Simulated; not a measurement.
# Si8HW6C10 interface cell: relaxing the atoms and single point, part 2 of 2

Aim: for Si8HW6C10 interface cell, 2 runs in a chain (relaxing the atoms and single point).

DFT PBE, scalar-relativistic, plane waves, PAW. The steps go on from the part before.

**3. Single point: mesh 24×24×1**

It takes the final geometry of step 2.

Input file input.yaml:

```yaml
crystal:
  lattice:
    - [3.081, 0.0, 0.0]
    - [-1.5405, 2.6682242691, 0.0]
    - [0.0, 0.0, 45.5090625]
  atoms:
    - { symbol: H, position: [0.0, 0.0, 0.1303082034] }
    - { symbol: C, position: [0.0, 0.0, 0.1545909456] }
    - { symbol: Si, position: [0.3333333333, 0.6666666667, 0.1678858347] }
    - { symbol: C, position: [0.3333333333, 0.6666666667, 0.2096345149] }
    - { symbol: Si, position: [0.0, 0.0, 0.2236271831] }
    - { symbol: C, position: [0.0, 0.0, 0.2652349723] }
    - { symbol: Si, position: [0.6666666667, 0.3333333333, 0.2793127285] }
    - { symbol: C, position: [0.6666666667, 0.3333333333, 0.321065479] }
    - { symbol: Si, position: [0.0, 0.0, 0.3350007954] }
    - { symbol: C, position: [0.0, 0.0, 0.3766205643] }
    - { symbol: Si, position: [0.3333333333, 0.6666666667, 0.3906972982] }
    - { symbol: C, position: [0.3333333333, 0.6666666667, 0.4324479714] }
    - { symbol: Si, position: [0.0, 0.0, 0.4463972746] }
    - { symbol: C, position: [0.0, 0.0, 0.4880363581] }
    - { symbol: Si, position: [0.6666666667, 0.3333333333, 0.5021624082] }
    - { symbol: C, position: [0.6666666667, 0.3333333333, 0.5439973526] }
    - { symbol: Si, position: [0.0, 0.0, 0.5585535631] }
    - { symbol: W, position: [0.0, 0.0, 0.6162878315] }
    - { symbol: W, position: [0.3333333333, 0.6666666667, 0.6658714578] }
    - { symbol: C, position: [0.6666666667, 0.3333333333, 0.6912827346] }
    - { symbol: W, position: [0.0, 0.0, 0.7179553377] }
    - { symbol: W, position: [0.3333333333, 0.6666666667, 0.7683812699] }
    - { symbol: C, position: [0.6666666667, 0.3333333333, 0.7947657922] }
    - { symbol: W, position: [0.0, 0.0, 0.8211360853] }
    - { symbol: W, position: [0.3333333333, 0.6666666667, 0.8675008935] }
scf:
  occupations: { method: gaussian, width: 0.05 }
output:
  forces: true
  stress: false
  eigenvalues: true
kpoints:
  mp_grid: { grid: [24, 24, 1] }
hamiltonian:
  xc: pbe
efield:
  axis: 3
  dipole_correction: true
```

Launch:

```sh
dft run input.yaml --threads 4 --pin off --max-ram 14336MiB --backend cpu --events-out ev --progress --plain --runs-dir out
```

The program printed, shortened:

```text
Warning: RAYON_NUM_THREADS=4 ignored (pool sized by the plan → 4); use --threads N
[...]
Pseudopotentials: kind: paw
Pseudopotential: H, paw, valence charge 1, recommended cutoff 420 eV (normal), H.paw
Pseudopotential: C, paw, valence charge 4, recommended cutoff 420 eV (normal), C.paw
Pseudopotential: Si, paw, valence charge 4, recommended cutoff 420 eV (normal), Si.paw
Pseudopotential: W, paw, valence charge 14, recommended cutoff 420 eV (normal), W.paw
Functional definition: PBE
[...]
Crystal: 25 atoms, lattice volume = 374.121 Å³
Basis set: ecut = 420 eV, 7269 PW (Γ), exchange–correlation on 48×48×640 points (8 copies of the dense FFT grid, shifted against one another)
Bands: 104, of which v1, the nominal top of the filled ones, is band 79 counted from 1 (78 counted from 0)
Symmetry: 6 space group operations
Space group: P3m1 (ITA 156), of the structure as read, at distance tolerance 7.2e-5 Å
k-points: 61 of 576 (time reversal used)
[...]
WARN: efield: at this solve's end the planar-averaged density reaches 2.54e-3 e/Å³ inside the ramp window [0.9269, 0.0709] (bound 1e-5 e/Å³); the window's nearer edge stands 2.70 Å from this solve's nearest atom along the axis. Its work functions, free energy, forces, stress, dipole, [...]
SCF converged after 25 iterations
Free energy (F): -69919.440847 eV
[...]
E sigma→0 (E₀):  -69919.434405 eV
Entropy (-TS):   -0.012883 eV (-0.515 meV/atom)
Fermi energy:    9.519319 eV
Dipole field:    D = -0.027286 V/Å  (p = -0.056414 e·Å, saw-weighted, corrected)
Work function:   Φ+ = 4.6540 eV (in doubt: plateau slope 3.9e-1 eV/Å)   Φ− = 3.4661 eV
Levels:          The Fermi level and band energies are counted from a zero that moves with the ramp; work functions are not
Vacuum region:   at the solve's end the planar-averaged density reaches 2.54e-3 e/Å³ inside the ramp window [0.9269, 0.0709] (bound 1e-5 e/Å³)
[...]
--- Forces (eV/Å), atoms counted from 1 ---
  atom   1  H      0.00000000    -0.00000000    -0.00255774
  atom   2  C     -0.00000000     0.00000000     0.00159577
  atom   3  Si     0.00000000    -0.00000000     0.00012659
  atom   4  C      0.00000000    -0.00000000     0.00279851
  atom   5  Si     0.00000000     0.00000000    -0.00488077
  atom   6  C      0.00000000    -0.00000000     0.00295973
  atom   7  Si    -0.00000000     0.00000000    -0.00204875
  atom   8  C      0.00000000     0.00000000     0.00394924
[...]
--- Band table (eV; the first three rows and the last of 61) ---
[...]
```

It took 95 s on 4 threads of Intel Xeon Platinum 8488C (Sapphire Rapids), shared host; peak memory 2.2 GiB.

**4. The runs side by side**

This closing draws on all 2 parts.

```
step   k mesh  energy (eV)  gap on the mesh (eV)     time
   2  18×18×1   -69919.430                  0.00  4.3 min
   3  24×24×1   -69919.434                  0.00     95 s
```

Totals of different systems or levels have different zeros; only balanced differences at one level mean anything.

**Reading.** Spin-orbit coupling is left out for W.
